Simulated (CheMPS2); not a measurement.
# SnO (tin(ii) oxide): DMRG/STO-6G

What is the vertical electron affinity of SnO (tin(ii) oxide) at DMRG/STO-6G? 

The results are computed with CheMPS2 1.8.12.

4 further runs of the same task are left out: 2 that didn't finish, 2 set aside as unsound or not needed.

### 1 Starting point

SnO has 2 atoms, charge 0, and is taken as a singlet. As SMILES, `[O]=[Sn]`. Geometry: a GFN2-xTB relaxation, a rough one for these elements and not checked as a minimum.

Bond lengths: O1–Sn2 1.804 Å.

### 2 The energy at DMRG/STO-6G

Contents of prepare.py:

```python
from pyscf import ao2mo, cc, dft, gto, mcscf, mp, scf
from pyscf.tools import fcidump

mol = gto.M(atom="""
O      0.000000     0.000000     0.000000
Sn     0.000000     0.000000     1.803580
""", basis="sto-6g", charge=0, verbose=3)
print("basis functions = %d" % (mol.nao))
mf = scf.RHF(mol)
mf.conv_tol = 1e-10
mf.max_cycle = 200
mf.kernel()
if not mf.converged:
    mf = mf.newton().run(mf.mo_coeff, mf.mo_occ)
print(f"SCF energy = {mf.e_tot:.10f}")
# single-reference ladder for comparison
ref = mf
pt = mp.MP2(ref, frozen=19).run()
mycc = cc.CCSD(ref, frozen=19)
mycc.max_cycle = 150
mycc.kernel()
print("E(MP2) = %.10f" % (pt.e_tot))
if mycc.converged:
    print(f"E(CCSD) = {mycc.e_tot:.10f}")
    print("CCSD(T) total energy = %.10f" % (mycc.e_tot + mycc.ccsd_t()))
    print(f"T1 diagnostic = {mycc.get_t1_diagnostic():.4f}")
# a few density functionals on the same geometry and basis
ks = dft.RKS(mol, xc="b3lyp").set(conv_tol=1e-9, verbose=3).run()
if ks.converged:
    print("E(B3LYP) = %.8f" % (ks.e_tot))
ks = dft.RKS(mol, xc="lda,vwn5").set(conv_tol=1e-9, verbose=3).run()
if ks.converged:
    print("E(SVWN5) = %.8f" % (ks.e_tot))
ks = dft.RKS(mol, xc="pbe").set(conv_tol=1e-9, verbose=3).run()
if ks.converged:
    print(f"E(PBE) = {ks.e_tot:.8f}")
ks = dft.RKS(mol, xc="blyp").set(conv_tol=1e-9, verbose=3).run()
if ks.converged:
    print("E(BLYP) = %.8f" % (ks.e_tot))
ks = dft.RKS(mol, xc="bhandhlyp").set(conv_tol=1e-9, verbose=3).run()
if ks.converged:
    print("E(BHLYP) = %.8f" % (ks.e_tot))
# rotate to MP2 natural orbitals
occ_no, mo = mcscf.addons.make_natural_orbitals(mp.MP2(mf, frozen=19).run())
mf.mo_coeff = mo
# write the integrals of the correlated orbitals
cas = mcscf.CASCI(mf, 13, 20)
h1, ecore = cas.get_h1eff()
fcidump.from_integrals("FCIDUMP", h1, cas.get_h2eff(), 13, 20, nuc=ecore, ms=0)
# FCI check
ci = mcscf.CASCI(mf, 13, (10, 10))
ci.fix_spin_(ss=0)
ci.fcisolver.conv_tol = 1e-10
ci.fcisolver.max_cycle = 200
ci.kernel()
print(f"exact diagonalisation = {ci.e_tot:.10f}")
```

Contents of chemps2.input:

```
FCIDUMP = FCIDUMP
GROUP = 0
MULTIPLICITY = 1
NELECTRONS = 20
IRREP = 0
EXCITATION = 0
SWEEP_STATES = 50, 75, 100, 100
SWEEP_ENERGY_CONV = 1e-05, 1e-05, 1e-05, 1e-07
SWEEP_MAX_SWEEPS = 2, 2, 4, 6
SWEEP_NOISE_PREFAC = 0.05, 0.05, 0.005, 0.0
SWEEP_DVDSON_RTOL = 1e-04, 1e-04, 1e-04, 1e-05
NOCC = 0
NACT = 13
NVIR = 0
MOLCAS_FIEDLER = TRUE
PRINT_CORR = TRUE
TMP_FOLDER = .
```

Run with:

```
$ python prepare.py && chemps2 --file=chemps2.input
```

Standard output:

```text
$ python prepare.py
basis functions = 32
converged SCF energy = -6068.78499673029
SCF energy = -6068.7849967303
E(RMP2) = -6068.95788157107  E_corr = -0.172884840782247
E(SCS-RMP2) = -6068.95037466761  E_corr = -0.165377937320353
E(CCSD) = -6068.928114635753  E_corr = -0.1431179054607583
E(MP2) = -6068.9578815711
E(CCSD) = -6068.9281146358
CCSD(T) correction = -0.0276702955269731
CCSD(T) total energy = -6068.9557849313
T1 diagnostic = 0.0384
converged SCF energy = -6071.32780578226
E(B3LYP) = -6071.32780578
converged SCF energy = -6064.97487373818
E(SVWN5) = -6064.97487374
converged SCF energy = -6070.69423275445
E(PBE) = -6070.69423275
converged SCF energy = -6071.24514326238
E(BLYP) = -6071.24514326
converged SCF energy = -6071.42374231215
E(BHLYP) = -6071.42374231
E(RMP2) = -6068.95788157107  E_corr = -0.172884840782247
E(SCS-RMP2) = -6068.95037466761  E_corr = -0.165377937320353
CASCI E = -6068.95381609317  E(CI) = -109.150249003947  S^2 = 0.0000000
exact diagonalisation = -6068.9538160932

$ chemps2 --file=chemps2.input

Running chemps2 version 1.8.12 () with the following options:

   FCIDUMP            = FCIDUMP
   GROUP              = c1
   MULTIPLICITY       = 1
   NELECTRONS         = 20
   IRREP              = A
   EXCITATION         = 0
   SWEEP_STATES       = [ 50 ; 75 ; 100 ; 100 ]
   SWEEP_ENERGY_CONV  = [ 1e-05 ; 1e-05 ; 1e-05 ; 1e-07 ]
   SWEEP_MAX_SWEEPS   = [ 2 ; 2 ; 4 ; 6 ]
   SWEEP_NOISE_PREFAC = [ 0.05 ; 0.05 ; 0.005 ; 0 ]
   SWEEP_DVDSON_RTOL  = [ 0.0001 ; 0.0001 ; 0.0001 ; 1e-05 ]
   NOCC               = [ 0 ]
   NACT               = [ 13 ]
   NVIR               = [ 0 ]
   MOLCAS_2RDM        =
   MOLCAS_3RDM        =
   MOLCAS_F4RDM       =
   MOLCAS_FOCK        =
   MOLCAS_FIEDLER     = TRUE
   MOLCAS_MPS         = FALSE
   MOLCAS_STATE_AVG   = FALSE
   PRINT_CORR         = TRUE
   TMP_FOLDER         = .

CheMPS2::Hamiltonian : Reading FCIDUMP file FCIDUMP
CheMPS2::Hamiltonian : Finished reading FCIDUMP file FCIDUMP
   EdmistonRuedenberg::FiedlerGlobal : Cost function at start = 52.3540755690099
   EdmistonRuedenberg::FiedlerGlobal : Cost function at end   = 40.4987135560685
   EdmistonRuedenberg::FiedlerGlobal : Reordering = [ 1, 0, 3, 2, 4, 12, 6, 10, 11, 7, 9, 8, 5 ].

   CheMPS2: a spin-adapted implementation of DMRG for ab initio quantum chemistry

   Stats: nIt(DAVIDSON) = 15
Energy at sites (11, 12) is -6063.54387204276
   Stats: nIt(DAVIDSON) = 149
Energy at sites (10, 11) is -6066.68951931719
   Stats: nIt(DAVIDSON) = 404
Energy at sites (9, 10) is -6067.47131819672
   Stats: nIt(DAVIDSON) = 43
Energy at sites (8, 9) is -6068.26057956003
   Stats: nIt(DAVIDSON) = 26
Energy at sites (7, 8) is -6068.40258009586
   Stats: nIt(DAVIDSON) = 22
Energy at sites (6, 7) is -6068.43341061146
   Stats: nIt(DAVIDSON) = 12
Energy at sites (5, 6) is -6068.86917041207
   Stats: nIt(DAVIDSON) = 4
Energy at sites (4, 5) is -6068.86950865206
   Stats: nIt(DAVIDSON) = 3
Energy at sites (3, 4) is -6068.86948461167
   Stats: nIt(DAVIDSON) = 1
Energy at sites (2, 3) is -6068.86948409706
   Stats: nIt(DAVIDSON) = 1
Energy at sites (1, 2) is -6068.86948409706
******************************************************************
***  Information on left sweep 0 of instruction 0:
***     Elapsed wall time        = 8.068367 seconds
***     Minimum energy           = -6068.86950865206
***     Maximum discarded weight = 0
******************************************************************
   Stats: nIt(DAVIDSON) = 1
Energy at sites (0, 1) is -6068.86948409706
   Stats: nIt(DAVIDSON) = 1
Energy at sites (1, 2) is -6068.86948409706
   Stats: nIt(DAVIDSON) = 1
Energy at sites (2, 3) is -6068.86948409706
   Stats: nIt(DAVIDSON) = 2
Energy at sites (3, 4) is -6068.86948461184
   Stats: nIt(DAVIDSON) = 4
Energy at sites (4, 5) is -6068.8695693647
   Stats: nIt(DAVIDSON) = 5
Energy at sites (5, 6) is -6068.86960245135
   Stats: nIt(DAVIDSON) = 11
Energy at sites (6, 7) is -6068.90264593539
   Stats: nIt(DAVIDSON) = 13
Energy at sites (7, 8) is -6068.92457636966
   Stats: nIt(DAVIDSON) = 14
Energy at sites (8, 9) is -6068.95359409851
   Stats: nIt(DAVIDSON) = 4
Energy at sites (9, 10) is -6068.95357758448
   Stats: nIt(DAVIDSON) = 1
Energy at sites (10, 11) is -6068.95357758448
******************************************************************
***  Information on right sweep 0 of instruction 0:
***     Elapsed wall time        = 1.2248 seconds
***     Minimum energy           = -6068.95359409851
***     Maximum discarded weight = 6.53952967413925e-06
***     Energy difference with respect to previous leftright sweep = 6068.95357758448
******************************************************************
[... 11 site updates ...]
******************************************************************
***  Information on left sweep 1 of instruction 0:
***     Elapsed wall time        = 0.635634 seconds
***     Minimum energy           = -6068.95378074815
***     Maximum discarded weight = 6.78476306064627e-06
******************************************************************
[... 11 site updates ...]
******************************************************************
***  Information on right sweep 1 of instruction 0:
***     Elapsed wall time        = 0.564196 seconds
***     Minimum energy           = -6068.95379606326
***     Maximum discarded weight = 6.8572810122319e-06
***     Energy difference with respect to previous leftright sweep = 0.000201870449018315
******************************************************************
***  Information on completed instruction 0:
***     The reduced virtual dimension DSU(2)               = 50
***     The total number of reduced MPS variables          = 7285
***     Minimum energy encountered during all instructions = -6068.95379606326
***     Minimum energy encountered during the last sweep   = -6068.95379606326
***     Maximum discarded weight during the last sweep     = 6.8572810122319e-06
******************************************************************
[... 11 site updates ...]
******************************************************************
***  Information on left sweep 0 of instruction 1:
***     Elapsed wall time        = 0.648318 seconds
***     Minimum energy           = -6068.95381395843
***     Maximum discarded weight = 3.06631555013937e-07
******************************************************************
[... 11 site updates ...]
******************************************************************
***  Information on right sweep 0 of instruction 1:
***     Elapsed wall time        = 0.554569 seconds
***     Minimum energy           = -6068.95381521915
***     Maximum discarded weight = 5.80119688502257e-07
***     Energy difference with respect to previous leftright sweep = 3.45881253451807e-05
******************************************************************
[... 11 site updates ...]
******************************************************************
***  Information on left sweep 1 of instruction 1:
***     Elapsed wall time        = 0.53795 seconds
***     Minimum energy           = -6068.95381528668
***     Maximum discarded weight = 5.82823861914808e-07
******************************************************************
[... 11 site updates ...]
******************************************************************
***  Information on right sweep 1 of instruction 1:
***     Elapsed wall time        = 0.553746 seconds
***     Minimum energy           = -6068.95381529071
***     Maximum discarded weight = 5.82920611824693e-07
***     Energy difference with respect to previous leftright sweep = 7.60064722271636e-09
******************************************************************
***  Information on completed instruction 1:
***     The reduced virtual dimension DSU(2)               = 75
***     The total number of reduced MPS variables          = 13765
***     Minimum energy encountered during all instructions = -6068.95381529071
***     Minimum energy encountered during the last sweep   = -6068.95381529071
***     Maximum discarded weight during the last sweep     = 5.82920611824693e-07
******************************************************************
[... 11 site updates ...]
******************************************************************
***  Information on left sweep 0 of instruction 2:
***     Elapsed wall time        = 0.621025 seconds
***     Minimum energy           = -6068.95381589261
***     Maximum discarded weight = 3.01479719732114e-08
******************************************************************
[... 11 site updates ...]
******************************************************************
***  Information on right sweep 0 of instruction 2:
***     Elapsed wall time        = 0.545424 seconds
***     Minimum energy           = -6068.9538159913
***     Maximum discarded weight = 4.16767432244578e-08
***     Energy difference with respect to previous leftright sweep = 1.84397049451945e-06
******************************************************************
***  Information on completed instruction 2:
***     The reduced virtual dimension DSU(2)               = 100
***     The total number of reduced MPS variables          = 22055
***     Minimum energy encountered during all instructions = -6068.9538159913
***     Minimum energy encountered during the last sweep   = -6068.9538159913
***     Maximum discarded weight during the last sweep     = 4.16767432244578e-08
******************************************************************
[... 11 site updates ...]
******************************************************************
***  Information on left sweep 0 of instruction 3:
***     Elapsed wall time        = 0.904083 seconds
***     Minimum energy           = -6068.95381600096
***     Maximum discarded weight = 4.21578382573074e-08
******************************************************************
[... 11 site updates ...]
******************************************************************
***  Information on right sweep 0 of instruction 3:
***     Elapsed wall time        = 0.802089 seconds
***     Minimum energy           = -6068.95381600258
***     Maximum discarded weight = 4.21956252600062e-08
***     Energy difference with respect to previous leftright sweep = 2.82307155430317e-09
******************************************************************
***  Information on completed instruction 3:
***     The reduced virtual dimension DSU(2)               = 100
***     The total number of reduced MPS variables          = 21833
***     Minimum energy encountered during all instructions = -6068.95381600258
***     Minimum energy encountered during the last sweep   = -6068.95381600258
***     Maximum discarded weight during the last sweep     = 4.21956252600062e-08
******************************************************************
********************************************
***  2-RDM and Correlations calculation  ***
********************************************
   N(N-1)                     = 380
   Double trace of DMRG 2-RDM = 380
   Econst + 0.5 * trace(2DM-A * Ham) = -6068.95381589745
   NOON of irrep A = [ 1.99993164660722 , 1.9999316342681 , 1.99992626974366 , 1.99992624293503 , 1.99982967832128 , 1.99835142835098 , 1.96866802982782 , 1.94593372620495 , 1.86986251260011 , 1.8698623182068 , 0.148561249052657 , 0.148561069752215 , 0.0506541941291778 ].
   Single-orbital entropies (Hamiltonian index order is used!) = [ 0.000914087795634302 , 0.000914236194776721 , 0.000720776181562813 , 0.000720740935841968 , 0.00218152410517947 , 0.010732239279691 , 0.128268112525986 , 0.238224482894537 , 0.436650945562296 , 0.436650700436244 , 0.466278411100001 , 0.466278595761908 , 0.245569393755024 ].
   Idistance(0) = 2.11720452793569
   Idistance(1) = 6.0035480115562
   Idistance(2) = 19.3045451591887
***************************************************
***  Timing information 2-RDM and Correlations  ***
***************************************************
***     Elapsed wall time        = 0.488108 seconds
***************************************************
--------------------------------------------------------
Spin correlation function = 4 * ( < S_i^z S_j^z > - < S_i^z > * < S_j^z > )
Hamiltonian index order is used!

   Columns 1 to 8

    0.000075   -0.000003   -0.000001   -0.000001    0.000001    0.000000   -0.000012   -0.000001
   -0.000003    0.000075   -0.000001   -0.000001    0.000001    0.000000   -0.000012   -0.000001
   -0.000001   -0.000001    0.000055    0.000003   -0.000003   -0.000000   -0.000031   -0.000002
[... 9 lines of this table left out ...]
   -0.000014   -0.000014    0.000002    0.000002   -0.000042    0.000103   -0.001445   -0.033140

   Columns 9 to 13

   -0.000016   -0.000008   -0.000004   -0.000016   -0.000014
   -0.000008   -0.000016   -0.000016   -0.000004   -0.000014
   -0.000000   -0.000000   -0.000010   -0.000010    0.000002
[... 9 lines of this table left out ...]
    0.002258    0.002258   -0.004873   -0.004873    0.039779

--------------------------------------------------------
Spin-flip correlation function = < S_i^+ S_j^- > + < S_i^- S_j^+ >
Hamiltonian index order is used!

   Columns 1 to 8

    0.000075   -0.000003   -0.000001   -0.000001    0.000001    0.000000   -0.000012   -0.000001
   -0.000003    0.000075   -0.000001   -0.000001    0.000001    0.000000   -0.000012   -0.000001
   -0.000001   -0.000001    0.000055    0.000003   -0.000003   -0.000000   -0.000031   -0.000002
[... 9 lines of this table left out ...]
   -0.000014   -0.000014    0.000002    0.000002   -0.000042    0.000103   -0.001445   -0.033140

   Columns 9 to 13

   -0.000016   -0.000008   -0.000004   -0.000016   -0.000014
   -0.000008   -0.000016   -0.000016   -0.000004   -0.000014
   -0.000000   -0.000000   -0.000010   -0.000010    0.000002
[... 9 lines of this table left out ...]
    0.002258    0.002258   -0.004873   -0.004873    0.039779

--------------------------------------------------------
Density correlation function = < n_i n_j > - < n_i > * < n_j >
Hamiltonian index order is used!

   Columns 1 to 8

    0.000098    0.000007    0.000003    0.000003    0.000016    0.000000    0.000012    0.000003
    0.000007    0.000098    0.000003    0.000003    0.000016    0.000000    0.000012    0.000003
    0.000003    0.000003    0.000081    0.000009    0.000004    0.000000    0.000030    0.000002
[... 9 lines of this table left out ...]
   -0.000050   -0.000050   -0.000010   -0.000010   -0.000298   -0.001080   -0.008022   -0.060671

   Columns 9 to 13

    0.000012    0.000010   -0.000037   -0.000077   -0.000050
    0.000010    0.000012   -0.000077   -0.000037   -0.000050
   -0.000000   -0.000000   -0.000061   -0.000061   -0.000010
[... 9 lines of this table left out ...]
   -0.022574   -0.022574    0.021544    0.021544    0.072253

--------------------------------------------------------
Singlet diradical correlation function = < d_i,up d_j,down > + < d_i,down d_j,up > - < d_i,up > * < d_j,down > - < d_i,down > * < d_j,up >
Hamiltonian index order is used!

   Columns 1 to 8

   -0.000000    0.000005    0.000002    0.000002    0.000007    0.000000    0.000013    0.000002
    0.000005   -0.000000    0.000002    0.000002    0.000007    0.000000    0.000013    0.000002
    0.000002    0.000002   -0.000000    0.000003    0.000003    0.000000    0.000032    0.000002
[... 9 lines of this table left out ...]
    0.000026    0.000026    0.000003    0.000003    0.000086    0.000153    0.002493    0.033500

   Columns 9 to 13

    0.000016    0.000009    0.000012    0.000026    0.000026
    0.000009    0.000016    0.000026    0.000012    0.000026
    0.000002    0.000002    0.000020    0.000020    0.000003
[... 9 lines of this table left out ...]
    0.005993    0.005993    0.009573    0.009573   -0.000791

--------------------------------------------------------
Two-orbital mutual information = 0.5 * ( s1(i) + s1(j) - s2(i,j) ) * ( 1 - delta(i,j) )
Hamiltonian index order is used!

   Columns 1 to 8

    0           0.000022    0.000012    0.000012    0.000054    0.000005    0.000035    0.000009
    0.000022    0           0.000012    0.000012    0.000054    0.000005    0.000035    0.000009
    0.000012    0.000012    0           0.000036    0.000012    0.000007    0.000107    0.000008
[... 9 lines of this table left out ...]
    0.000063    0.000063    0.000009    0.000009    0.000609    0.001337    0.015130    0.118794

   Columns 9 to 13

    0.000069    0.000019    0.000025    0.000079    0.000063
    0.000017    0.000079    0.000086    0.000023    0.000063
    0.000010    0.000010    0.000063    0.000063    0.000009
[... 9 lines of this table left out ...]
    0.013844    0.013844    0.014656    0.014656    0

--------------------------------------------------------
```

It took 43 s on 1 thread of Arm Neoverse N1, shared host; peak memory 0.19 GiB.

[end of part 1 of 2]
